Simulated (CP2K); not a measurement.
# BHBrOF (SMILES OB(F)Br): AM1, part 2 of 2

CP2K 2026.2.

### Step 3. The doublet cation, same level

The input, gas.inp:

```
&FORCE_EVAL
   METHOD Quickstep
   &DFT
      CHARGE 1
      MULTIPLICITY 2
      SPIN_POLARIZED T
      &QS
         METHOD AM1
         EPS_DEFAULT 1.0E-10
         &SE
            &COULOMB
               CUTOFF [angstrom] 50
               RC_RANGE [angstrom] 0
            &END COULOMB
            &EXCHANGE
               CUTOFF [angstrom] 50
               RC_RANGE [angstrom] 0
            &END EXCHANGE
         &END SE
      &END QS
      &POISSON
         PERIODIC NONE
         POISSON_SOLVER ANALYTIC
      &END POISSON
      &SCF
         SCF_GUESS ATOMIC
         EPS_SCF 1.0E-06
         MAX_SCF 80
         &DIAGONALIZATION
            ALGORITHM STANDARD
         &END DIAGONALIZATION
         &MIXING
            METHOD DIRECT_P_MIXING
            ALPHA 0.4
         &END MIXING
      &END SCF
      &PRINT
         &MOMENTS
            PERIODIC F
            REFERENCE COM
            MAX_MOMENT 1
         &END MOMENTS
         &MO ON
            ENERGIES T
            OCCUPATION_NUMBERS T
            NDIGITS 6
            &EACH
               QS_SCF 0
            &END EACH
            ADD_LAST NUMERIC
         &END MO
         &HIRSHFELD OFF
         &END HIRSHFELD
      &END PRINT
   &END DFT
   &SUBSYS
      &CELL
         ABC 9.9 10.9 10.1
         PERIODIC NONE
      &END CELL
      &COORD
         O      5.879100     6.226250     5.493100
         B      5.376200     4.995350     5.328600
         F      5.817200     4.017350     6.086800
         Br     4.020900     4.600050     4.013200
         H      5.504500     6.882650     4.900900
      &END COORD
   &END SUBSYS
   &PRINT
      &FORCES ON
      &END FORCES
   &END PRINT
&END FORCE_EVAL

&GLOBAL
   PROJECT gas
   RUN_TYPE ENERGY_FORCE
   PRINT_LEVEL MEDIUM
&END GLOBAL
```

Started as:

```sh
$ OMP_NUM_THREADS=1 cp2k.psmp -i gas.inp > gas.out 2>&1
```

The program printed:

```text
CP2K| version string:                                       CP2K version 2026.2
 CP2K| Input file name                                                   gas.inp

 GLOBAL| Basis set file name                                           BASIS_SET
 GLOBAL| Potential file name                                           POTENTIAL
 GLOBAL| Coordinate file name                                      __STD_INPUT__
 GLOBAL| Method name                                                        CP2K
 GLOBAL| Project name                                                        gas
 GLOBAL| Run type                                                   ENERGY_FORCE
 GLOBAL| FFT library                                                       FFTW3
 GLOBAL| Diagonalization library                                       ScaLAPACK
 GLOBAL| Global print level                                               MEDIUM
 GLOBAL| Total number of message passing processes                             1
 GLOBAL| Number of threads for this process                                    1
 GLOBAL| CPU model name                                                  UNKNOWN

 CELL| Volume [angstrom^3]:                                          1089.891000
 CELL| Vector a [angstrom]:       9.900     0.000     0.000   |a| =     9.900000
 CELL| Vector b [angstrom]:       0.000    10.900     0.000   |b| =    10.900000
 CELL| Vector c [angstrom]:       0.000     0.000    10.100   |c| =    10.100000
 CELL| Angle (b,c), alpha [degree]:                                    90.000000
 CELL| Angle (a,c), beta  [degree]:                                    90.000000
 CELL| Angle (a,b), gamma [degree]:                                    90.000000
 CELL| Numerically orthorhombic:                                             YES
 CELL| Periodicity                                                          NONE

 GENERATE|  Preliminary Number of Bonds generated:                             0
 GENERATE|  Achieved consistency in connectivity generation.

                                   2008 - 2015

 SEMIEMPIRICAL|                             Coulomb Integral cutoff/taper values
 SEMIEMPIRICAL| Cutoff [a.u.]                                             94.486
 SEMIEMPIRICAL| Taper  [a.u.]                                             94.486
 SEMIEMPIRICAL| Range  [a.u.]                                              0.000

 SEMIEMPIRICAL|                            Exchange Integral cutoff/taper values
 SEMIEMPIRICAL| Cutoff [a.u.]                                             94.486
 SEMIEMPIRICAL| Taper  [a.u.]                                             94.486
 SEMIEMPIRICAL| Range  [a.u.]                                              0.000

 ATOMIC KIND INFORMATION

  1. Atomic kind: O                                     Number of atoms:       1

     Orbital Basis Set                                             Oxygen_STO-6G

       Number of orbital shell sets:                                           2
       Number of orbital shells:                                               2
       Number of primitive Cartesian functions:                               12
       Number of Cartesian basis functions:                                    4
       Number of spherical basis functions:                                    4
       Norm type:                                                              2

     AE Potential information for                                         Oxygen
       Gaussian exponent of the core charge distribution:               3.753049
       Electronic configuration (s p d ...):                       2   4   0   0

  2. Atomic kind: B                                     Number of atoms:       1

     Orbital Basis Set                                              Boron_STO-6G

       Number of orbital shell sets:                                           2
       Number of orbital shells:                                               2
       Number of primitive Cartesian functions:                               12
       Number of Cartesian basis functions:                                    4
       Number of spherical basis functions:                                    4
       Norm type:                                                              2

     AE Potential information for                                          Boron
       Gaussian exponent of the core charge distribution:               2.974420
       Electronic configuration (s p d ...):                       2   1   0   0

  3. Atomic kind: F                                     Number of atoms:       1

     Orbital Basis Set                                           Fluorine_STO-6G

       Number of orbital shell sets:                                           2
       Number of orbital shells:                                               2
       Number of primitive Cartesian functions:                               12
       Number of Cartesian basis functions:                                    4
       Number of spherical basis functions:                                    4
       Norm type:                                                              2

     AE Potential information for                                       Fluorine
       Gaussian exponent of the core charge distribution:               3.858025
       Electronic configuration (s p d ...):                       2   5   0   0

  4. Atomic kind: Br                                    Number of atoms:       1

     Orbital Basis Set                                            Bromine_STO-6G

       Number of orbital shell sets:                                           2
       Number of orbital shells:                                               2
       Number of primitive Cartesian functions:                               12
       Number of Cartesian basis functions:                                    4
       Number of spherical basis functions:                                    4
       Norm type:                                                              2

     AE Potential information for                                        Bromine
       Gaussian exponent of the core charge distribution:               1.538935
       Electronic configuration (s p d ...):                       2   5   0   0

  5. Atomic kind: H                                     Number of atoms:       1

     Orbital Basis Set                                           Hydrogen_STO-6G

       Number of orbital shell sets:                                           1
       Number of orbital shells:                                               1
       Number of primitive Cartesian functions:                                6
       Number of Cartesian basis functions:                                    1
       Number of spherical basis functions:                                    1
       Norm type:                                                              2

     AE Potential information for                                       Hydrogen
       Gaussian exponent of the core charge distribution:              12.500000
       Electronic configuration (s p d ...):                       1   0   0   0

 MOLECULE KIND INFORMATION

 All atoms are their own molecule, skipping detailed information

 TOTAL NUMBERS AND MAXIMUM NUMBERS

  Total number of            - Atomic kinds:                                   5
                             - Atoms:                                          5
                             - Shell sets:                                     9
                             - Shells:                                         9
                             - Primitive Cartesian functions:                 54
                             - Cartesian basis functions:                     17
                             - Spherical basis functions:                     17

  Maximum angular momentum of the orbital basis functions:                     1

 MODULE QUICKSTEP: ATOMIC COORDINATES IN ANGSTROM

   Atom Kind Element         X             Y             Z       Z(eff)     Mass
      1    1 O     8      5.879100      6.226250      5.493100   6.0000  15.9994
      2    2 B     5      5.376200      4.995350      5.328600   3.0000  10.8110
      3    3 F     9      5.817200      4.017350      6.086800   7.0000  18.9984
      4    4 Br   35      4.020900      4.600050      4.013200   7.0000  79.9040
      5    5 H     1      5.504500      6.882650      4.900900   1.0000   1.0079

 SCF PARAMETERS         Density guess:                                    ATOMIC
                        --------------------------------------------------------
                        max_scf:                                              80
                        max_scf_history:                                       0
                        max_diis:                                              4
                        --------------------------------------------------------
                        eps_scf:                                        1.00E-06
                        eps_scf_history:                                0.00E+00
                        eps_diis:                                       1.00E-01
                        eps_eigval:                                     1.00E-05
                        --------------------------------------------------------
                        level_shift [a.u.]:                             0.000000
                        --------------------------------------------------------
                        Mixing method:                           DIRECT_P_MIXING
                        --------------------------------------------------------
                        No outer SCF

 PW_GRID| Information for grid number                                          1
 PW_GRID| Cutoff [a.u.]                                                      1.0
 PW_GRID| spherical cutoff:                                                   NO
 PW_GRID|   Bounds   1             -4       4                Points:           9
 PW_GRID|   Bounds   2             -4       4                Points:           9
 PW_GRID|   Bounds   3             -4       4                Points:           9
 PW_GRID| Volume element (a.u.^3)   10.09         Volume (a.u.^3)      7354.9491
 PW_GRID| Grid span                                                    FULLSPACE

 POISSON| Solver                                                        ANALYTIC
 POISSON| Periodicity                                                       NONE

 Extrapolation method: initial_guess

 Spin 1

 Number of electrons:                                                         12
 Number of occupied orbitals:                                                 12
 Number of molecular orbitals:                                                12

 Spin 2

 Number of electrons:                                                         11
 Number of occupied orbitals:                                                 11
 Number of molecular orbitals:                                                11

 Number of orbital functions:                                                 17
 Number of independent orbital functions:                                     17

 SCF WAVEFUNCTION OPTIMIZATION

  Step     Update method      Time    Convergence         Total energy    Change
  ------------------------------------------------------------------------------
     1 P_Mix/Diag. 0.40E+00    0.0     0.76167674       -40.9465461093 -4.09E+01
     2 P_Mix/Diag. 0.40E+00    0.0     0.45859964       -42.4820074569 -1.54E+00
     3 P_Mix/Diag. 0.40E+00    0.0     0.27785059       -43.5429820543 -1.06E+00
     4 P_Mix/Diag. 0.40E+00    0.0     0.16910504       -44.2390730001 -6.96E-01
     5 P_Mix/Diag. 0.40E+00    0.0     0.10333087       -44.6821486845 -4.43E-01
     6 P_Mix/Diag. 0.40E+00    0.0     0.06336851       -44.9590123472 -2.77E-01
     7 DIIS/Diag.  0.37E-02    0.0     0.04116640       -45.1300212250 -1.71E-01
     8 DIIS/Diag.  0.91E-03    0.0     0.00226264       -45.3976830176 -2.68E-01
     9 DIIS/Diag.  0.13E-02    0.0     0.00714841       -45.3976140984  6.89E-05
    10 DIIS/Diag.  0.16E-02    0.0     0.00317169       -45.3976570526 -4.30E-05
    11 DIIS/Diag.  0.48E-03    0.0     0.00330737       -45.3977453520 -8.83E-05
    12 DIIS/Diag.  0.25E-03    0.0     0.00230763       -45.3977584175 -1.31E-05
    13 DIIS/Diag.  0.89E-04    0.0     0.00070442       -45.3977618162 -3.40E-06
    14 DIIS/Diag.  0.43E-04    0.0     0.00020534       -45.3977621989 -3.83E-07
    15 DIIS/Diag.  0.30E-04    0.0     0.00039476       -45.3977622706 -7.17E-08
    16 DIIS/Diag.  0.49E-05    0.0     0.00007921       -45.3977623315 -6.08E-08
    17 DIIS/Diag.  0.22E-05    0.0     0.00002192       -45.3977623337 -2.26E-09
    18 DIIS/Diag.  0.15E-05    0.0     0.00000995       -45.3977623341 -3.66E-10
    19 DIIS/Diag.  0.11E-05    0.0     0.00000960       -45.3977623343 -2.28E-10
    20 DIIS/Diag.  0.50E-06    0.0     0.00000302       -45.3977623344 -9.44E-11
    21 DIIS/Diag.  0.29E-06    0.0     0.00000091       -45.3977623344 -7.84E-12

  *** SCF run converged in    21 steps ***

  Core-core repulsion energy [eV]:                           1317.01167559825626
  Core Hamiltonian energy [eV]:                             -2002.10567684372631
  Two-electron integral energy [eV]:                        -1100.48387173036053
  Electronic energy [eV]:                                   -2552.34761270890613

  Total energy [eV]:                                        -1235.33593711065032

  Atomic reference energy [eV]:                              1238.52329525856658
  Heat of formation [kcal/mol]:                                73.50223085098268

 MO| ALPHA EIGENVALUES AND OCCUPATION NUMBERS
 MO|
 MO|  Index      Eigenvalue [a.u.]        Eigenvalue [eV]             Occupation
 MO|      1              -2.082062             -56.655791               1.000000
 MO|      2              -1.646449             -44.802163               1.000000
 MO|      3              -1.562532             -42.518656               1.000000
 MO|      4              -1.061039             -28.872335               1.000000
 MO|      5              -0.948715             -25.815842               1.000000
 MO|      6              -0.862956             -23.482234               1.000000
 MO|      7              -0.841024             -22.885421               1.000000
 MO|      8              -0.806689             -21.951111               1.000000
 MO|      9              -0.774698             -21.080602               1.000000
 MO|     10              -0.744362             -20.255131               1.000000
 MO|     11              -0.723710             -19.693160               1.000000
 MO|     12              -0.717568             -19.526031               1.000000
 MO| Sum:                                                              12.000000
 MO| E(Fermi):           -0.717568 a.u.        -19.526031 eV

 MO| BETA EIGENVALUES AND OCCUPATION NUMBERS
 MO|
 MO|  Index      Eigenvalue [a.u.]        Eigenvalue [eV]             Occupation
 MO|      1              -2.082965             -56.680351               1.000000
 MO|      2              -1.644428             -44.747170               1.000000
 MO|      3              -1.475883             -40.160820               1.000000
 MO|      4              -1.058386             -28.800136               1.000000
 MO|      5              -0.942140             -25.636945               1.000000
 MO|      6              -0.851678             -23.175341               1.000000
 MO|      7              -0.839720             -22.849955               1.000000
 MO|      8              -0.796462             -21.672821               1.000000
 MO|      9              -0.731811             -19.913599               1.000000
 MO|     10              -0.710715             -19.339537               1.000000
 MO|     11              -0.703806             -19.151547               1.000000
 MO| Sum:                                                              11.000000
 MO| E(Fermi):           -0.703806 a.u.        -19.151547 eV

 POPULATION ANALYSIS

 # Atom  Element  Kind  Atomic population (alpha,beta)   Net charge  Spin moment
      1     O        1           3.088788     3.093317    -0.182105    -0.004530
      2     B        2           1.326101     1.363059     0.310839    -0.036958
      3     F        3           3.500638     3.508543    -0.009181    -0.007904
      4     Br       4           3.730452     2.679541     0.590007     1.050910
      5     H        5           0.354021     0.355539     0.290440    -0.001518
 # Total charge and spin        12.000000    11.000000     1.000000

 SE_DIPOLE| Dipole type                                             non-periodic
 SE_DIPOLE| Moment [a.u.]           0.34190327      -0.65053298       0.55578485
 SE_DIPOLE| Moment [Debye]          0.86903134      -1.65348975       1.41266406
 SE_DIPOLE| Derivative [a.u.]       0.00000000       0.00000000       0.00000000

 ENERGY| Total FORCE_EVAL ( QS ) energy [hartree]            -45.397762334423021

 FORCES| Atomic forces [hartree/bohr]
 FORCES|   Atom     x               y               z               |f|
 FORCES|      1 -6.15267131E-04 -2.48145558E-02  6.75622392E-03   2.57252269E-02
 FORCES|      2  4.70669404E-02 -1.74474227E-03  5.02873955E-02   6.88996600E-02
 FORCES|      3 -6.99296693E-03  3.34616581E-02 -1.73754965E-02   3.83469950E-02
 FORCES|      4 -3.80604959E-02 -1.15238285E-02 -3.68116332E-02   5.41894484E-02
 FORCES|      5 -1.39821039E-03  4.62146857E-03 -2.85648973E-03   5.61003544E-03
 FORCES| Sum    -1.38777878E-17  4.16333634E-16  3.88578059E-16
 FORCES| Total atomic force                                       5.69665863E-16

 MEMORY| Estimated peak process memory [MiB]                                 138

 -------------------------------------------------------------------------------
 ----                             MULTIGRID INFO                            ----
 -------------------------------------------------------------------------------
 total grid count     :          2970              cutoff [a.u.]            1.00

 -------------------------------------------------------------------------------
 -                                                                             -
 -                                T I M I N G                                  -
 -                                                                             -
 -------------------------------------------------------------------------------
 SUBROUTINE                       CALLS  ASD         SELF TIME        TOTAL TIME
                                MAXIMUM       AVERAGE  MAXIMUM  AVERAGE  MAXIMUM
 CP2K                                 1  1.0    0.003    0.003    0.048    0.048
 qs_forces                            1  2.0    0.000    0.000    0.042    0.042
 qs_energies                          1  3.0    0.000    0.000    0.040    0.040
 scf_env_do_scf                       1  4.0    0.000    0.000    0.039    0.039
 scf_env_do_scf_inner_loop           21  5.0    0.001    0.001    0.039    0.039
 qs_scf_new_mos                      21  6.0    0.000    0.000    0.027    0.027
 calculate_dm_sparse                 42  7.0    0.000    0.000    0.016    0.016
 cp_dbcsr_plus_fm_fm_t               42  8.0    0.000    0.000    0.016    0.016
 dbcsr_multiply_generic              42  9.0    0.001    0.001    0.013    0.013
 rebuild_ks_matrix                   22  6.9    0.000    0.000    0.009    0.009
 build_se_fock_matrix                22  7.9    0.000    0.000    0.009    0.009
 qs_ks_update_qs_env                 21  6.0    0.000    0.000    0.009    0.009
 build_fock_matrix_coulomb           22  8.9    0.001    0.001    0.007    0.007
 make_m2s                            84 10.0    0.000    0.000    0.005    0.005
 qs_diis_b_step                      20  7.0    0.000    0.000    0.004    0.004
 -------------------------------------------------------------------------------

 -------------------------------------------------------------------------------
```

Run time: 0.28 s. Hardware: 1 thread of Arm Neoverse V1, shared host.

### Step 4. What came out

What follows sums up all 2 parts.

Level: AM1.

```
                                                 quantity            value
                             singlet BHBrOF: total energy     -45.80246 Eh
                            singlet BHBrOF: dipole moment           1.67 D
singlet BHBrOF: heat of formation at this unrelaxed shape  -180.4 kcal/mol
                 singlet BHBrOF: largest force on an atom       1.654 eV/Å
                             doublet cation: total energy     -45.39776 Eh
       doublet cation: HOMO energy (highest over α and β)        -19.15 eV
doublet cation: heat of formation at this unrelaxed shape    73.5 kcal/mol
                 doublet cation: largest force on an atom       3.543 eV/Å
       vertical ionisation energy (to the doublet cation)        11.012 eV
```

Removing an electron at fixed nuclei costs 11.01 eV (254 kcal/mol). The largest force (singlet BHBrOF) is 1.65 eV/Å: the shape isn't a stationary point for this species at this level.
